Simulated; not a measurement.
**InGaTe2: further runs on a relaxed guess**

The task, for InGaTe2: see whether it has a gap, which orbitals make up the states near it and how charge is shared, tighten the relaxation, compute its phonons and get its elastic tensor.

Program: an electronic-structure code. Level of theory: DFT PBE, scalar-relativistic, plane waves, PAW. These are calculated values, not measurements.

## (1) The structure to begin with

The structure is tetragonal, space group P4/mmm (No. 123). Conventional cell: a = 4.344 Å, b = 4.344 Å, c = 6.088 Å, α = 90.00°, β = 90.00°, γ = 90.00°. In (site symmetry 4/mmm) has 6 Te at 3.04 to 3.07 Å in its first shell of neighbours. Ga (site symmetry 4/mmm) has 6 Te at 3.04 to 3.07 Å in its first shell of neighbours. Around Te (site symmetry 4/mmm) lie 2 Ga at 3.04 Å and 4 In at 3.07 Å. Te (site symmetry 4/mmm) has 2 In at 3.04 Å and 4 Ga at 3.07 Å in its first shell of neighbours.

Coordinates:

```
CELL_PARAMETERS angstrom
4.34386 0.00000 0.00000
0.00000 4.34386 0.00000
0.00000 0.00000 6.08798
ATOMIC_POSITIONS crystal
In 0.00000 0.00000 0.00000
Ga 0.50000 0.50000 0.50000
Te 0.50000 0.50000 0.00000
Te 0.00000 0.00000 0.50000
```

It is the end of an earlier relaxation with the same method, from a generated guess; it needn't be the stable form of this composition. At a tolerance of 0.05 Å it has space group P4/mmm (No. 123); it has 28.72 Å³/atom, an uncorrected energy of -0.24 eV/atom over the elements.

## (2) Static run: bands, density of states and charges

The input, input.yaml:

```yaml
crystal:
  lattice:
    - [4.3438608, 0.0, 0.0]
    - [0.0, 4.3438608, 0.0]
    - [0.0, 0.0, 6.0879817]
  atoms:
    - { symbol: In, position: [0.0, 0.0, 0.0] }
    - { symbol: Ga, position: [0.5, 0.5, 0.5] }
    - { symbol: Te, position: [0.5, 0.5, 0.0] }
    - { symbol: Te, position: [0.0, 0.0, 0.5] }
basis:
  ecutwfc: 420
kpoints:
  mp_grid: { grid: [10, 10, 8] }
  band_path:
    path:
      - [[0.0, 0.0, 0.0], [0.0, 0.5, 0.0], [0.5, 0.5, 0.0], [0.0, 0.0, 0.0], [0.0, 0.0, 0.5], [0.0, 0.5, 0.5], [0.5, 0.5, 0.5], [0.0, 0.0, 0.5]]
      - [[0.0, 0.5, 0.0], [0.0, 0.5, 0.5]]
      - [[0.5, 0.5, 0.0], [0.5, 0.5, 0.5]]
    npoints: 14
hamiltonian:
  xc: pbe
scf:
  occupations: { method: gaussian, width: 0.1 }
  n_extra_bands: 10
output:
  forces: true
  stress: true
  eigenvalues: true
  populations: true
  dos: { projected: true, de: 0.02, nscf_kmesh: { grid: [12, 12, 10] } }
  bader: true
```

Started as:

```console
> dft run input.yaml --threads 1 --pin off --max-ram 3072MiB --backend cpu --events-out ev --progress --plain --runs-dir out
```

Output:

```text
Warning: RAYON_NUM_THREADS=1 ignored (pool sized by the plan → 1); use --threads N
scf.n_extra_bands = 10 over 29 filled bands (N_el = 58.0): the run solves 39 bands
Engine: dft, x86_64-unknown-linux-gnu
Pseudopotentials: kind: paw
Pseudopotential: In, paw, valence charge 13, recommended cutoff 420 eV (normal), In.paw
Pseudopotential: Ga, paw, valence charge 13, recommended cutoff 420 eV (normal), Ga.paw
Pseudopotential: Te, paw, valence charge 16, recommended cutoff 420 eV (normal), Te.paw
Functional definition: PBE
  parameter kappa = 0.804
  parameter beta = 0.06672455060314922
  exchange = pbe_x(kappa = kappa, mu = beta*pi^2/3)
  correlation = pbe_c(beta = beta)
Crystal: 4 atoms, lattice volume = 114.875 Å³
Basis set: ecut = 420 eV, 2253 PW (Γ), exchange–correlation on 60×60×90 points (8 copies of the dense FFT grid, shifted against one another)
Bands: 39, of which v1, the nominal top of the filled ones, is band 29 counted from 1 (28 counted from 0)
Symmetry: 16 space group operations
Space group: P4/mmm (ITA 123), of the structure as read, at distance tolerance 4.9e-5 Å
k-points: 105 of 800
Non-local potential: In, projectors of the file, l = 0: 2, l = 1: 2, l = 2: 2, l = 3: 2
Non-local potential: Ga, projectors of the file, l = 0: 2, l = 1: 2, l = 2: 3, l = 3: 1
Non-local potential: Te, projectors of the file, l = 0: 2, l = 1: 2, l = 2: 2, l = 3: 2
PAW form: soft (Blöchl's): semilocal exchange-correlation on the pseudo side does not see the compensation charge
PAW one-centre angular grid: In, 590 points (default); XC on 64 Gauss nodes
PAW one-centre angular grid: Ga, 590 points (default); XC on 64 Gauss nodes
PAW one-centre angular grid: Te, 590 points (default); XC on 64 Gauss nodes
Initial density: superposition of atomic densities (neutral atoms: chi_scale 0, normalization atom), corrected by the library's trained network
Initial wavefunctions: pseudopotential atomic-orbital guess
Functional: x = pbe(κ = 0.804, μ = 0.2195149727645171), c = pbe(β = 0.06672455060314922)
SCF iter   1: F=—  HF=-23341.750372 eV  |F-HF|=—  |Δ(HF+E_count)|=         —  Δρ=1.33e-3  dr2=3.39e-3  ethr=1.77e-3  ⟨swp⟩=7.0  Hψ=17878  notcnv=0  defer=96
preconditioner: auto → Kerker (q_TF=auto, 2.435 Å⁻¹)  [metal: Δε(μ)=0.013 eV  Ē_g=14.803 eV  σ=0.100 eV  W_gap=0.07  n_scr=28 (ndim 8)  ℏωp=21.4 eV  f_vac=0.010  D(μ)=2.12/eV (n_scr^D=14)]
SCF iter   2: F=—  HF=-23341.747477 eV  |F-HF|=—  |Δ(HF+E_count)|=   2.90e-3  Δρ=8.99e-4  dr2=1.67e-3  ethr=5.85e-6  ⟨swp⟩=2.1  Hψ=7181  notcnv=0  defer=118
SCF iter   3: F=—  HF=-23341.747445 eV  |F-HF|=—  |Δ(HF+E_count)|=   3.20e-5  Δρ=5.02e-4  dr2=2.20e-4  ethr=2.87e-6  ⟨swp⟩=2.0  Hψ=5833  notcnv=0  defer=118
SCF iter   4: F=—  HF=-23341.747340 eV  |F-HF|=—  |Δ(HF+E_count)|=   1.05e-4  Δρ=2.38e-4  dr2=4.43e-5  ethr=3.79e-7  ⟨swp⟩=2.0  Hψ=5824  notcnv=0  defer=118
SCF iter   5: F=—  HF=-23341.747281 eV  |F-HF|=—  |Δ(HF+E_count)|=   5.89e-5  Δρ=1.42e-4  dr2=1.51e-5  ethr=7.64e-8  ⟨swp⟩=2.0  Hψ=4900  notcnv=0  defer=118
SCF iter   6: F=—  HF=-23341.747281 eV  |F-HF|=—  |Δ(HF+E_count)|=   4.86e-7  Δρ=5.22e-5  dr2=2.95e-6  ethr=2.60e-8  ⟨swp⟩=2.0  Hψ=6860  notcnv=0  defer=118
SCF iter   7: F=—  HF=-23341.747281 eV  |F-HF|=—  |Δ(HF+E_count)|=   4.97e-7  Δρ=2.73e-5  dr2=7.31e-7  ethr=5.09e-9  ⟨swp⟩=2.0  Hψ=5691  notcnv=0  defer=118
SCF iter   8: F=—  HF=-23341.747281 eV  |F-HF|=—  |Δ(HF+E_count)|=   1.80e-7  Δρ=1.08e-5  dr2=1.32e-7  ethr=1.26e-9  ⟨swp⟩=2.0  Hψ=5398  notcnv=0  defer=118
SCF iter   9: F=-23341.747280 eV  HF=-23341.747280 eV  |F-HF|=1.34e-8  |Δ(HF+E_count)|=   5.88e-8  Δρ=3.19e-6  dr2=1.25e-8  ethr=1.72e-10  ⟨swp⟩=10.5  Hψ=18718  notcnv=0
SCF 1 converged in 9 iterations: F = -23341.747280 eV  dr2 = 1.25e-8
NSCF: frozen V_eff on 129 k-points
NSCF: frozen V_eff on 168 k-points
SCF converged after 9 iterations
Free energy (F): -23341.747280 eV
Harris-Foulkes:  -23341.747280 eV  (|F-HF|=1.34e-8)
Internal energy: -23341.736755 eV  (E = F + TS)
E sigma→0 (E₀):  -23341.742018 eV
Entropy (-TS):   -0.010526 eV (-2.631 meV/atom)
Fermi energy:    8.964782 eV
--- Per-component energies (eV) ---
  E_band       = -600.846197
  E_kinetic    = 715.828651
  E_local      = -5512.291296  (includes V_loc(G=0)·N_el)
  E_nonlocal   = 169.094088
  E_hartree    = 2929.565486
  E_xc         = -532.510172
  E_vxc        = -364.553478  (∫ρ·V_xc dr)
  E_paw        = -15464.536492  (= ΣΔE_a)
  E_vpaw       = -1468.064164  (= ΣTr[D̂ρ^β])
  E_aug_tail   = -0.000443  (compensation charges beyond the density's cutoff)
  E_ewald      = -5646.886577
  E_smearing   = -0.010526  (= −TS)
  E_closure    = 0.000000  (closes the sum)
  Σ components = -23341.747280   (vs F -23341.747280, Δ=0.00e0)
--- Forces (eV/Å), atoms counted from 1 ---
  atom   1  In    -0.00000000     0.00000000     0.00000000
  atom   2  Ga     0.00000000     0.00000000     0.00000000
  atom   3  Te     0.00000000     0.00000000     0.00000000
  atom   4  Te     0.00000000    -0.00000000     0.00000000
  max |Σ_I F_I| component: 4.08e-29 eV/Å
--- Stress (GPa, compression-positive) ---
        0.003892       0.000000       0.000000
        0.000000       0.003892       0.000000
        0.000000       0.000000      -0.046199
  P = ⅓ Tr σ = -0.0128 GPa (-0.128 kbar)
--- Band table (eV; the first three rows and the last of 105) ---
  k-point 0: bands = ["-27.9472", "-27.9443", "-27.9282", "-27.9282", "-27.9254", "-27.8177", "-27.8035", "-27.8035", "-27.7735", "-27.7726", "-5.8806", "-5.7970", "-5.7931", "-5.7880", "-5.7880", "-5.7730", "-5.7178", "-5.7135", "-5.6747", "-5.6747", "-3.4046", "-1.6457", "3.9894", "4.6860", "5.9620", "5.9620", "6.6860", "7.6039", "7.7054", "7.7054", "11.9832", "14.1089", "14.1089", "14.3236", "14.7744", "14.7744", "14.8443", "15.8890", "15.8890"]
  k-point 1: bands = ["-27.9472", "-27.9443", "-27.9282", "-27.9282", "-27.9254", "-27.8177", "-27.8035", "-27.8035", "-27.7735", "-27.7726", "-5.8748", "-5.7970", "-5.7931", "-5.7879", "-5.7879", "-5.7745", "-5.7178", "-5.7136", "-5.6751", "-5.6751", "-3.3599", "-1.7455", "3.8664", "5.0650", "6.0121", "6.0121", "6.1544", "7.6198", "7.6198", "8.2708", "12.0388", "13.5127", "14.0358", "14.0358", "14.5186", "15.0888", "15.0888", "15.7704", "15.7704"]
  k-point 2: bands = ["-27.9472", "-27.9443", "-27.9282", "-27.9282", "-27.9254", "-27.8176", "-27.8035", "-27.8035", "-27.7735", "-27.7726", "-5.8590", "-5.7969", "-5.7929", "-5.7876", "-5.7876", "-5.7798", "-5.7180", "-5.7137", "-5.6761", "-5.6761", "-3.2265", "-2.0063", "3.8080", "5.2890", "6.0620", "6.1573", "6.1573", "7.3917", "7.3917", "9.2317", "12.2000", "12.2052", "13.9291", "14.0335", "14.0335", "15.3403", "15.3403", "15.6738", "15.9245"]
  k-point 104: bands = ["-27.9478", "-27.9423", "-27.9285", "-27.9285", "-27.9246", "-27.8168", "-27.8037", "-27.8037", "-27.7732", "-27.7716", "-5.8652", "-5.8392", "-5.8067", "-5.7900", "-5.7900", "-5.7778", "-5.7346", "-5.6872", "-5.6872", "-5.6618", "-1.6881", "-1.6815", "3.2870", "3.5698", "4.6499", "4.6499", "5.0277", "5.0277", "9.1247", "9.7037", "11.4797", "11.8438", "14.6344", "14.6344", "14.8021", "14.8021", "16.5817", "16.5817", "17.3139"]
--- Löwdin populations: 4 sites ---
  site symbol       q [e]
     0     In     13.0404
     1     Ga     13.2320
     2     Te     15.8264
     3     Te     15.8103
  spilling = 0.001568 (of n_electrons = 58.000000)
--- Bader charges: 4 sites ---
  site symbol  charge [e]  shift [e]
     0     In      0.6334     0.0000
     1     Ga      0.4499     0.0000
     2     Te     -0.5536     0.0000
     3     Te     -0.5296     0.0000
  estimated error of the sums over rays = 4.0e-4 e
```

Run time: 52 s. Hardware: 1 thread of Intel Xeon Gold 6455B (Sapphire Rapids), shared host; peak memory 0.78 GiB.

Per atom:

| atom | Löwdin electrons | Bader charge (e) | Bader volume (Å³) |
| --- | --- | --- | --- |
| In1 | 13.04 | +0.63 | 22.8 |
| Ga2 | 13.23 | +0.45 | 20.5 |
| Te3 | 15.83 | -0.55 | 35.5 |
| Te4 | 15.81 | -0.53 | 36.1 |

From bands.tsv, the levels nearest the Fermi level at the path's corners, in eV from the Fermi level:

```tsv
point	band 26	band 27	band 28	band 29	band 30	band 31	band 32	band 33
Γ	-3.00	-2.28	-1.36	-1.26	-1.26	3.02	5.14	5.14
X	-3.33	-1.35	-1.25	0.15	0.69	2.55	2.76	2.81
M	-3.84	-3.06	-2.97	-2.90	-2.90	3.05	3.05	6.65
Γ	-3.00	-2.28	-1.36	-1.26	-1.26	3.02	5.14	5.14
Z	-2.41	-2.09	-2.09	-0.88	-0.34	3.72	3.85	3.96
R	-1.12	-1.10	-1.06	1.35	1.41	1.45	1.95	1.99
A	-4.32	-3.94	-3.94	0.16	0.74	2.52	2.88	5.67
Z	-2.41	-2.09	-2.09	-0.88	-0.34	3.72	3.85	3.96
X	-3.33	-1.35	-1.25	0.15	0.69	2.55	2.76	2.81
R	-1.12	-1.10	-1.06	1.35	1.41	1.45	1.95	1.99
M	-3.84	-3.06	-2.97	-2.90	-2.90	3.05	3.05	6.65
A	-4.32	-3.94	-3.94	0.16	0.74	2.52	2.88	5.67
```

Counts of states by energy window (eV from the Fermi level), total and by projection:

```csv
from,to,total,In 5s,In 5p,Ga 4s,Ga 4p,Te 5p
-6,-5,2.06,0.46,0.08,0.54,0.05,0.79
-5,-4,1.01,0.11,0.15,0.12,0.09,0.48
-4,-3,2.01,0.09,0.32,0.06,0.28,1.20
-3,-2,3.06,0.07,0.34,0.06,0.42,2.11
-2,-1,3.07,0.09,0.19,0.10,0.27,2.34
-1,0,1.40,0.15,0.13,0.25,0.15,0.65
0,1,1.67,0.34,0.17,0.19,0.13,0.73
1,2,0.42,0.06,0.09,0.01,0.10,0.09
2,3,2.57,0.03,0.81,0.02,1.11,0.22
3,4,2.99,0.05,0.80,0.04,0.79,0.47
4,5,3.27,0.05,0.75,0.03,0.79,0.64
5,6,2.80,0.03,0.56,0.01,0.64,0.58
```

Below -6 eV lie 45 or so more states.

(Continued in part 2 of 3.)
